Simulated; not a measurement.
# MnIr3: the cost of one run

Computed with an electronic-structure code (DFT r2SCAN, scalar-relativistic, plane waves, PAW, unless a step's input says otherwise).

1 further run of the same task is left out (it didn't finish).

### 1 The structure to begin with

Symmetry: Pm-3n, No. 223, cubic system. Conventional cell: a = 4.854 Å, b = 4.854 Å, c = 4.854 Å, α = 90.00°, β = 90.00°, γ = 90.00°. Around Mn (site symmetry m-3) lie 12 Ir at 2.71 Å. Ir (site symmetry -4m2) has 2 Ir at 2.43 Å and 4 Mn at 2.71 Å as nearest neighbours.

As a file:

```xyz
8
Lattice="4.8537 0.0000 0.0000 0.0000 4.8537 0.0000 0.0000 0.0000 4.8537" Properties=species:S:1:pos:R:3 pbc="T T T"
Mn    0.0000    0.0000    0.0000
Mn    2.4269    2.4269    2.4269
Ir    0.0000    2.4269    1.2134
Ir    0.0000    2.4269    3.6403
Ir    1.2134    0.0000    2.4269
Ir    3.6403    0.0000    2.4269
Ir    2.4269    3.6403    0.0000
Ir    2.4269    1.2134    0.0000
```

This is candidate A: A15 type (Pm-3n, No. 223).

(A quick probe on a coarse mesh, which set the mesh and smearing, is not shown.)

### 3 Coarse relaxation (candidate A)

input.yaml

```yaml
crystal:
  lattice:
    - [4.8537167665, 0.0, 0.0]
    - [0.0, 4.8537167665, 0.0]
    - [0.0, 0.0, 4.8537167665]
  atoms:
    - { symbol: Mn, position: [0.0, 0.0, 0.0], spin: 3.86 }
    - { symbol: Mn, position: [0.5, 0.5, 0.5], spin: 3.86 }
    - { symbol: Ir, position: [0.0, 0.5, 0.25], spin: -0.81 }
    - { symbol: Ir, position: [0.0, 0.5, 0.75], spin: -0.81 }
    - { symbol: Ir, position: [0.25, 0.0, 0.5], spin: -0.81 }
    - { symbol: Ir, position: [0.75, 0.0, 0.5], spin: -0.81 }
    - { symbol: Ir, position: [0.5, 0.75, 0.0], spin: -0.81 }
    - { symbol: Ir, position: [0.5, 0.25, 0.0], spin: -0.81 }
basis:
  ecutwfc: 500
kpoints:
  mp_grid: { grid: [4, 4, 4] }
hamiltonian:
  xc: r2scan
scf:
  occupations: { method: gaussian, width: 0.1 }
  lower_state_search: "off"
output:
  forces: true
  stress: true
  eigenvalues: true
  populations: true
magnetization:
  spin_polarized: true
relax:
  adjacent_minimum: "off"
  f_tol: 0.04
  max_steps: 70
  cell: { stress_tol: 0.4 }
```

The run is started by

```console
$ dft run input.yaml --threads 1 --pin off --max-ram 3072MiB --backend cpu --events-out ev --progress --plain --runs-dir out
```

**Question.** How long does this run take on 1 thread of Intel Xeon Platinum 8488C (Sapphire Rapids), shared host, and how much memory does it need?

About 2.5 min, with a peak of 0.79 GiB.
